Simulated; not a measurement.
Predict the output of the script below (Python API).

Script `scan_ch4osesi.py`:
```python
import dft as az
import numpy as np

params = {
    "basis": "def2-SVP",
    "xc": "cam_b3lyp",
}

system = (
    az.Crystal.molecule()
    .atom("Se", [-1.026, 1.6411, -1.3125])
    .atom("Si", [0.2949, 0.7935, 0.2643])
    .atom("C", [0.176, -1.0309, 0.4484])
    .atom("O", [1.2109, -0.5753, -0.4425])
    .atom("H", [-1.9908, 0.4494, -1.2693])
    .atom("H", [1.3147, 1.6426, 0.9269])
    .atom("H", [-0.6125, -1.5407, -0.0346])
    .atom("H", [0.7251, -1.4368, 1.3637])
)

symbols = [site.symbol for site in system.cartesian_sites]
start = np.array([site.position_ang for site in system.cartesian_sites])
axis = (start[7] - start[2]) / np.linalg.norm(start[7] - start[2])
moving = [7]
lengths, energies = [1.005, 1.051, 1.096, 1.142, 1.188, 1.233, 1.279, 1.347], []
for length in lengths:
    xyz = start.copy()
    xyz[moving] += (length - np.linalg.norm(start[7] - start[2])) * axis
    point = az.Crystal.molecule()
    for symbol, xyz in zip(symbols, xyz):
        point = point.atom(symbol, xyz.tolist())
    job = (
        point.calculation()
        .basis(gaussian=params["basis"])
        .functional(params["xc"])
    )
    r = job.run(threads=1).report
    energies.append(r["free_energy_ev"])
    print(f"r = {length:6.3f} A  E = {energies[-1]:.5f} eV  <S^2> = {abs(r['mean_field']['state']['spin_squared']):.3f}")

fit = np.polynomial.Polynomial.fit(lengths, np.array(energies) - min(energies), 4).convert()
roots = [r.real for r in fit.deriv().roots() if abs(r.imag) < 1e-9 and fit.deriv(2)(r.real) > 0]
r_e = min(roots, key=lambda r: abs(r - lengths[int(np.argmin(energies))]))
print(f"minimum of the fit at {r_e:.4f} A, force constant {fit.deriv(2)(r_e):.2f} eV/A^2")
```

```console
$ python scan_ch4osesi.py
r =  1.005 A  E = -76364.78892 eV  <S^2> = 0.000
r =  1.051 A  E = -76364.92307 eV  <S^2> = 0.000
r =  1.096 A  E = -76364.96385 eV  <S^2> = 0.000
r =  1.142 A  E = -76364.93450 eV  <S^2> = 0.000
r =  1.188 A  E = -76364.85044 eV  <S^2> = 0.000
r =  1.233 A  E = -76364.72839 eV  <S^2> = 0.000
r =  1.279 A  E = -76364.57349 eV  <S^2> = 0.000
r =  1.347 A  E = -76364.30610 eV  <S^2> = 0.000
minimum of the fit at 1.0984 A, force constant 33.63 eV/A^2
```

What to keep in mind:
- Total energies depend on the basis set; only differences at equal settings carry meaning.
- The rest of the molecule is held rigid at a force-field or estimated start geometry, and the basis set is modest; single-reference methods fail as a bond breaks.
- The orbitals are restricted, so S² is zero by construction.
- The whole script took 35 s on 1 thread of Arm Neoverse V2, with other jobs on the host, peak memory 0.3 GiB.

(Lines on the test bed's own set-up are left out of the output.)
